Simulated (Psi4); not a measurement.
# InH2O (SMILES [OH][InH]), step by step, part 2 of 2

Psi4 1.11.

**3. Vibrational wavenumbers at U-r2SCAN-3c/def2-mTZVPP (density fitting, core potential) (run 2)**

File h2ino.dat:

```
memory 1600 mb

molecule {
  0 2
  O     -0.291393    -1.070090     0.363185
  In     0.584594     0.712321    -0.052182
  H      0.243925    -1.672192     0.890077
  H     -0.457281     1.767685    -1.024993
  symmetry c1
}

set reference uks
set t 400.0
set rotational_symmetry_number 1

energy_value, wavefunction = freq("r2scan-3c", return_wfn=True)
```

The run is started by

```bash
psi4 h2ino.dat h2ino.out -n 1
```

h2ino.out:

```text
Psi4 1.11 release

         ----------------------------------------------------------
                                   FINDIF
         ----------------------------------------------------------

  Using finite-differences of gradients to determine vibrational frequencies and
  normal modes. Resulting frequencies are only valid at stationary points.
    Generating geometries for use with 3-point formula.
    Displacement size will be 5.00e-03.
    Number of atoms is 4.
    Number of irreps is 1.
    Number of SALCs is 9.
    Translations projected? 1. Rotations projected? 0.
    Index of SALCs per irrep:
      1 :  0  1  2  3  4  5  6  7  8
    Number of SALCs per irrep:
      Irrep 1: 9
    Number of geometries (including reference) is 19.
    Number of displacements per irrep:
      Irrep 1: 18
 19 displacements needed ...

  //>>>>>>>>>>>>>>>>>>>>>>>>>>>>>>>>>>>//
  //    FiniteDifference Computations  //
  //<<<<<<<<<<<<<<<<<<<<<<<<<<<<<<<<<<<//

    -----------------------------------------------------------------------
                               Psi4 1.11 release

    h
    h
    h

    -----------------------------------------------------------------------

    Memory:     1.5 GiB
    Threads:    1
                ecpint, einsums, f̶o̶r̶t̶e̶, gauxc, gcp, g̶d̶m̶a̶, geometric, g̶p̶u̶_̶d̶f̶c̶c̶,
                i̶n̶t̶e̶g̶r̶a̶t̶o̶r̶x̶x̶, i̶p̶i̶, libefp, m̶d̶i̶, m̶p̶2̶d̶, m̶r̶c̶c̶, ooo,
                o̶p̶e̶n̶f̶e̶r̶m̶i̶o̶n̶p̶s̶i̶4̶, pcmsolver, p̶s̶i̶4̶f̶o̶c̶k̶c̶i̶, p̶s̶i̶x̶a̶s̶,
                p̶y̶e̶i̶n̶s̶u̶m̶s̶, r̶e̶s̶p̶, s̶i̶m̶i̶n̶t̶, s̶n̶s̶m̶p̶2̶,
                v̶2̶r̶d̶m̶_̶c̶a̶s̶s̶c̶f̶

gradient() will perform analytic gradient computation.

   => Loading Basis Set <=

    Name: DEF2-MTZVPP
    Role: ORBITAL
    Keyword: BASIS

    !!!  WARNING: ECP capability is in beta. Please check occupations closely.  !!!

   => R2SCAN3C: Empirical Dispersion <=

        a1 =       0.420000
        a2 =       5.650000
       alp =      16.000000
        s6 =       1.000000
        s8 =       0.000000
        s9 =       2.000000
        ga =       2.000000
        gc =       1.000000
        wf =       6.000000

         ---------------------------------------------------------
                                   SCF
                              UKS Reference
                        1 Threads,   1525 MiB Core
         ---------------------------------------------------------

  ==> Geometry <==

    Molecular point group: c1
    Full point group: C1

    Geometry (in Bohr), charge = 0, multiplicity = 2:

       Center              X                  Y                   Z               Mass
    ------------   -----------------  -----------------  -----------------  -----------------
         O           -1.436357459679    -2.943886228266     0.690909242475    15.994914619570
         IN           0.219018059782     0.424382404738    -0.094020629078   114.903878776000
         H           -0.424753049651    -4.081694107856     1.686590820169     1.007825032230
         H           -1.749840347179     2.418731327405    -1.932366990911     1.007825032230

  Running in c1 symmetry.

  Rotational constants: A =      5.14894  B =      0.26477  C =      0.25182 [cm^-1]
  Rotational constants: A = 154361.26093  B =   7937.50923  C =   7549.31130 [MHz]
  Nuclear repulsion =   60.245701876555017

  Charge       = 0
  Multiplicity = 2
  Electrons    = 31
  Nalpha       = 16
  Nbeta        = 15

  ==> Algorithm <==

  SCF Algorithm Type is DF.
  DIIS enabled.
  MOM disabled.
  Fractional occupation disabled.
  Guess Type is SAD.
  Energy threshold   = 1.00e-08
  Density threshold  = 1.00e-08
  Integral threshold = 1.00e-12

  ==> Primary Basis <==

  Basis Set: DEF2-MTZVPP
    Blend: DEF2-MTZVPP
    Number of shells: 30
    Number of basis functions: 70
    Number of Cartesian functions: 75
    Spherical Harmonics?: true
    Max angular momentum: 2

  Core potential: DEF2-MTZVPP
    Number of shells: 4
    Number of ECP primitives: 18
    Number of ECP core electrons: 28
    Max angular momentum: 3

  ==> DFT Potential <==

   => LibXC <=

    Version 7.1.2

   => Composite Functional: R2SCAN3C <=

    Deriv               =              1
    GGA                 =           TRUE
    Meta                =           TRUE

    Exchange Hybrid     =          FALSE
    MP2 Hybrid          =          FALSE

   => Exchange Functionals <=

    1.0000   XC_MGGA_X_R2SCAN

   => Correlation Functionals <=

    1.0000   XC_MGGA_C_R2SCAN

   => LibXC Density Thresholds  <==

    XC_MGGA_C_R2SCAN:  1.00E-15
    XC_MGGA_X_R2SCAN:  1.00E-11

   => Molecular Quadrature <=

    Radial Scheme          =       TREUTLER
    Pruning Scheme         =           NONE
    Nuclear Scheme         =       TREUTLER

    Blocking Scheme        =         OCTREE
    BS radius alpha        =              1
    Pruning alpha          =              1
    Radial Points          =             75
    Spherical Points       =            302
    Total Points           =          87838
    Total Blocks           =            705
    Max Points             =            256
    Max Functions          =             70
    Weights Tolerance      =       1.00E-15

   => Loading Basis Set <=

    Name: (DEF2-MTZVPP AUX)
    Role: JKFIT
    Keyword: DF_BASIS_SCF

  ==> Integral Setup <==

  DFHelper Memory: AOs need 0.014 GiB; user supplied 0.752 GiB.
  SCF_SUBTYPE=INCORE selected. In-core MEM_DF algorithm will be used.
  Using in-core AOs.

  ==> MemDFJK: Density-Fitted J/K Matrices <==

[... 45 lines left out ...]
   @DF-UKS iter   4:  -266.58418960931135   -7.53592e-02   3.23344e-03 DIIS/ADIIS
[... 22 lines left out ...]
   @S   Expected:                5.000000000E-01
[... 235 lines left out ...]
    Weights Tolerance      =       1.00E-15
[... 34 lines left out ...]
   @DF-UKS iter  13:  -266.60169651251135   -1.24487e-11   1.17021e-08 DIIS
[... 32 lines left out ...]
    VV10 Nonlocal Energy =                  0.0000000000000000
[... 171 lines left out ...]
   @DF-UKS iter   7:  -266.60167577406884   -1.40422e-04   7.29530e-05 DIIS
[... 29 lines left out ...]
  @DF-UKS Final Energy:  -266.60169527196200
[... 174 lines left out ...]
   @DF-UKS iter   1:  -266.21569258671315   -7.24174e-01   1.42206e-02 DIIS/ADIIS
[... 22 lines left out ...]
   @Spin Contamination Metric:   8.089813710E-03
[... 47 lines left out ...]
 Dipole Y            :         16.6071456          -16.3077132            0.2994324
[... 148 lines left out ...]
   @DF-UKS iter  10:  -266.60169588385514   -3.90031e-08   1.05095e-06 DIIS
[... 32 lines left out ...]
    Two-Electron Energy =                 259.5624752632321588
[... 171 lines left out ...]
   @DF-UKS iter   4:  -266.58364021307193   -7.58846e-02   3.28003e-03 DIIS/ADIIS
[... 22 lines left out ...]
   @S   Expected:                5.000000000E-01
[... 164 lines left out ...]
                           Total Energy        Delta E     RMS |[F,P]|
[... 15 lines left out ...]
   @DF-UKS iter  14:  -266.60169557371012    1.13687e-13   3.35606e-09 DIIS
[... 32 lines left out ...]
    Total Energy =                       -266.6016955737101171
[... 155 lines left out ...]
   @DF-UKS iter   9:  -266.60169543459818   -3.53972e-07   2.40131e-06 DIIS
[... 32 lines left out ...]
    One-Electron Energy =                -560.3136986187689672
[... 171 lines left out ...]
   @DF-UKS iter   3:  -266.50769470961109   -4.55748e+00   6.34847e-03 DIIS/ADIIS
[... 22 lines left out ...]
   @S^2 Observed:                7.581165802E-01
[... 88 lines left out ...]
    Weights Tolerance      =       1.00E-15
[... 107 lines left out ...]
   @DF-UKS iter  12:  -266.60169323596369   -2.10889e-10   6.60751e-08 DIIS
[... 32 lines left out ...]
    Empirical Dispersion Energy =           0.0023185636412781
[... 171 lines left out ...]
   @DF-UKS iter   6:  -266.60153349679098   -1.90228e-03   2.67212e-04 DIIS/ADIIS
[... 23 lines left out ...]
    Final Occupation by Irrep:
[... 180 lines left out ...]
   @DF-UKS iter SAD:  -265.46095964048453   -2.65461e+02   0.00000e+00
[... 14 lines left out ...]
  Energy and wave function converged.
[... 55 lines left out ...]
 Dipole X            :          9.7441355           -9.0660738            0.6780616
[... 132 lines left out ...]
   @DF-UKS iter  10:  -266.60169398766726   -3.89424e-08   1.04055e-06 DIIS
[... 32 lines left out ...]
    Two-Electron Energy =                 259.5518727753781150
[... 171 lines left out ...]
   @DF-UKS iter   4:  -266.58417674061280   -7.53008e-02   3.23425e-03 DIIS/ADIIS
[... 22 lines left out ...]
   @S   Expected:                5.000000000E-01
[... 164 lines left out ...]
                           Total Energy        Delta E     RMS |[F,P]|
[... 15 lines left out ...]
   @DF-UKS iter  14:  -266.60169589835073   -1.13687e-12   3.34869e-09 DIIS
[... 32 lines left out ...]
    Total Energy =                       -266.6016958983507266
[... 171 lines left out ...]
   @DF-UKS iter   8:  -266.60169400910769   -1.94982e-05   8.10705e-06 DIIS
[... 32 lines left out ...]
    Nuclear Repulsion Energy =             60.2327958252204283
[... 171 lines left out ...]
   @DF-UKS iter   2:  -262.09784993131490    4.11479e+00   3.35520e-02 DIIS/ADIIS
[... 22 lines left out ...]
   @S^2 Expected:                7.500000000E-01
[... 47 lines left out ...]
 Dipole Z            :         -3.1290513            3.3070646            0.1780133
[... 148 lines left out ...]
   @DF-UKS iter  11:  -266.60169441041865   -6.64869e-09   1.80292e-07 DIIS
[... 32 lines left out ...]
    DFT Exchange-Correlation Energy =     -26.0875352001993441
[... 155 lines left out ...]
   @DF-UKS iter   6:  -266.60153003762639   -1.92230e-03   2.70033e-04 DIIS/ADIIS
[... 60 lines left out ...]
    Final Occupation by Irrep:
[... 124 lines left out ...]
  projected mass-weighted Hessian: Symmetric? True   Hermitian? True   Lin Dep Dim?  6 (6)
[... 9 lines left out ...]
  Vibration                       7                   8                   9
  Freq [cm^-1]                 351.2359            405.1614            545.7075
  Irrep                           A                   A                   A
  Reduced mass [u]              1.0579              1.0479             13.2665
  Force const [mDyne/A]         0.0769              0.1013              2.3277
  Turning point v=0 [a0]        0.5692              0.5325              0.1290
  RMS dev v=0 [a0 u^1/2]        0.4140              0.3855              0.3321
  IR activ [km/mol]            48.8577             27.0045             79.3734
  Char temp [K]                505.3503            582.9371            785.1516
  ----------------------------------------------------------------------------------
      1   O                0.02 -0.02 -0.05    0.03 -0.02  0.02    0.36  0.74 -0.17
      2   IN               0.00 -0.00 -0.00   -0.01 -0.00 -0.00   -0.05 -0.11  0.03
      3   H               -0.34  0.34  0.74    0.21  0.15  0.03    0.05  0.47 -0.19
      4   H               -0.18  0.18  0.39    0.69  0.68  0.01   -0.01 -0.10  0.04

  Vibration                       10                  11                  12
  Freq [cm^-1]                 749.7228           1533.1968           3864.9742
  Irrep                           A                   A                   A
  Reduced mass [u]              1.0896              1.0168              1.0670
  Force const [mDyne/A]         0.3608              1.4083              9.3910
  Turning point v=0 [a0]        0.3839              0.2779              0.1709
  RMS dev v=0 [a0 u^1/2]        0.2834              0.1982              0.1248
  IR activ [km/mol]            103.3649            173.5987            56.7022
  Char temp [K]               1078.6842           2205.9288           5560.8373
  ----------------------------------------------------------------------------------
      1   O               -0.07 -0.01 -0.03    0.00  0.00 -0.00    0.03 -0.04  0.03
      2   IN               0.00 -0.00  0.00    0.00 -0.01  0.00    0.00  0.00  0.00
      3   H                0.70  0.68  0.01    0.01  0.01  0.00   -0.55  0.63 -0.55
      4   H               -0.14 -0.16  0.01   -0.58  0.60 -0.55   -0.00  0.00 -0.00

  ==> Thermochemistry Components <==

  Entropy, S
    Electronic S                             1.377 [cal/(mol K)]        5.763 [J/(mol K)]       0.00219507 [mEh/K] (multiplicity = 2)
    Translational S                         42.026 [cal/(mol K)]      175.837 [J/(mol K)]       0.06697281 [mEh/K] (mol. weight = 132.9144 [u], P = 101325.00 [Pa])
    Rotational S                            21.956 [cal/(mol K)]       91.862 [J/(mol K)]       0.03498836 [mEh/K] (symmetry no. = 1)
    Vibrational S                            4.572 [cal/(mol K)]       19.130 [J/(mol K)]       0.00728628 [mEh/K]
  Total S                                   69.931 [cal/(mol K)]      292.592 [J/(mol K)]       0.11144251 [mEh/K]
  Correction S                               0.000 [cal/(mol K)]        0.000 [J/(mol K)]       0.00000000 [mEh/K]

  Constant volume heat capacity, Cv
    Electronic Cv                            0.000 [cal/(mol K)]        0.000 [J/(mol K)]       0.00000000 [mEh/K]
    Translational Cv                         2.981 [cal/(mol K)]       12.472 [J/(mol K)]       0.00475022 [mEh/K]
    Rotational Cv                            2.981 [cal/(mol K)]       12.472 [J/(mol K)]       0.00475022 [mEh/K]
    Vibrational Cv                           6.234 [cal/(mol K)]       26.084 [J/(mol K)]       0.00993493 [mEh/K]
  Total Cv                                  12.196 [cal/(mol K)]       51.028 [J/(mol K)]       0.01943536 [mEh/K]
  Correction Cv                              0.000 [cal/(mol K)]        0.000 [J/(mol K)]       0.00000000 [mEh/K]

  Constant pressure heat capacity, Cp
    Electronic Cp                            0.000 [cal/(mol K)]        0.000 [J/(mol K)]       0.00000000 [mEh/K]
    Translational Cp                         4.968 [cal/(mol K)]       20.786 [J/(mol K)]       0.00791703 [mEh/K]
    Rotational Cp                            2.981 [cal/(mol K)]       12.472 [J/(mol K)]       0.00475022 [mEh/K]
    Vibrational Cp                           6.234 [cal/(mol K)]       26.084 [J/(mol K)]       0.00993493 [mEh/K]
  Total Cp                                  14.183 [cal/(mol K)]       59.342 [J/(mol K)]       0.02260217 [mEh/K]
  Correction Cp                              0.000 [cal/(mol K)]        0.000 [J/(mol K)]       0.00000000 [mEh/K]

  ==> Thermochemistry Energy Analysis <==

  Raw electronic energy, E_e
  Total E_e, Electronic energy at well bottom                                          -266.60169607 [Eh]

  Zero-point vibrational energy, ZPVE = Sum_i omega_i / 2,  E_0 = E_e + ZPVE
    Vibrational ZPVE                        10.650 [kcal/mol]       44.561 [kJ/mol]       0.01697235 [Eh]        3724.999 [cm^-1]
  Correction ZPVE to E_e                    10.650 [kcal/mol]       44.561 [kJ/mol]       0.01697235 [Eh]        3724.999 [cm^-1]
  Total E_0, Enthalpy at 0 [K]                                                         -266.58472373 [Eh]
  *** Absolute enthalpy, not an enthalpy of formation ***

  Thermal (internal) energy, E (includes ZPVE and finite-temperature corrections)
    Electronic contrib to E beyond E_e       0.000 [kcal/mol]        0.000 [kJ/mol]       0.00000000 [Eh]
    Translational contrib to E               1.192 [kcal/mol]        4.989 [kJ/mol]       0.00190009 [Eh]
    Rotational contrib to E                  1.192 [kcal/mol]        4.989 [kJ/mol]       0.00190009 [Eh]
    Vibrational contrib to E                11.825 [kcal/mol]       49.477 [kJ/mol]       0.01884494 [Eh]
  Correction E                              14.210 [kcal/mol]       59.455 [kJ/mol]       0.02264511 [Eh]
  Total E, Thermal (internal) energy at  400.00 [K]                                    -266.57905097 [Eh]

  Enthalpy, H_trans = E_trans + k_B * T = E_trans + P * V
    Electronic contrib to H beyond E_e       0.000 [kcal/mol]        0.000 [kJ/mol]       0.00000000 [Eh]
    Translational contrib to H               1.987 [kcal/mol]        8.314 [kJ/mol]       0.00316681 [Eh]
    Rotational contrib to H                  1.192 [kcal/mol]        4.989 [kJ/mol]       0.00190009 [Eh]
    Vibrational contrib to H                11.825 [kcal/mol]       49.477 [kJ/mol]       0.01884494 [Eh]
  Correction H                              15.005 [kcal/mol]       62.781 [kJ/mol]       0.02391183 [Eh]
  Total H, Enthalpy at  400.00 [K]                                                     -266.57778424 [Eh]
  *** Absolute enthalpy, not an enthalpy of formation ***

  Gibbs free energy, G = H - T * S
    Electronic contrib to G beyond E_e      -0.551 [kcal/mol]       -2.305 [kJ/mol]      -0.00087803 [Eh]
    Translational contrib to G             -14.823 [kcal/mol]      -62.020 [kJ/mol]      -0.02362231 [Eh]
    Rotational contrib to G                 -7.590 [kcal/mol]      -31.756 [kJ/mol]      -0.01209526 [Eh]
    Vibrational contrib to G                 9.996 [kcal/mol]       41.825 [kJ/mol]       0.01593043 [Eh]
  Correction G                             -12.968 [kcal/mol]      -54.256 [kJ/mol]      -0.02066517 [Eh]
  Total G, Gibbs energy at  400.00 [K]                                                 -266.62236125 [Eh]
  *** Absolute Gibbs energy, not a free energy of formation ***

    Psi4 run time: 0:02:11.23

[set-up sections that repeat, and orbital energies of the middle runs, are left out above]
```

Standard output:

```text
Warning: used thermodynamics relations inappropriate for low-frequency modes: ['351.2359' '405.1614' '545.7075']
```

It took 2.2 min on 1 thread of Intel Xeon 6975P-C (Granite Rapids), shared host; peak memory 0.62 GiB.

**4. What came out**

This closing draws on all 2 parts.

```
                                                                              quantity             value
                               run 1, U-r2SCAN-3c/def2-mTZVPP: total energy at the end     -266.60170 Eh
                                         run 1, U-r2SCAN-3c/def2-mTZVPP: dipole moment            1.94 D
                    run 1, U-r2SCAN-3c/def2-mTZVPP: HOMO energy (highest over α and β)          -5.24 eV
                     run 1, U-r2SCAN-3c/def2-mTZVPP: LUMO energy (lowest over α and β)          -3.52 eV
                                                  run 1, U-r2SCAN-3c/def2-mTZVPP: ⟨S²⟩             0.758
                            run 2, U-r2SCAN-3c/def2-mTZVPP: lowest harmonic wavenumber          351 cm⁻¹
                           run 2, U-r2SCAN-3c/def2-mTZVPP: highest harmonic wavenumber         3865 cm⁻¹
                                     run 2, U-r2SCAN-3c/def2-mTZVPP: zero-point energy       44.6 kJ/mol
run 2, U-r2SCAN-3c/def2-mTZVPP: ideal-gas entropy at 400 K (symmetry number 1 as used)  69.9 cal/(mol K)
```

**Reading.** The optimisation (run 1, U-r2SCAN-3c/def2-mTZVPP) took 6 steps and changed the energy by -0.069 eV. All 6 modes (run 2, U-r2SCAN-3c/def2-mTZVPP) are real, so the shape is a minimum at this level.
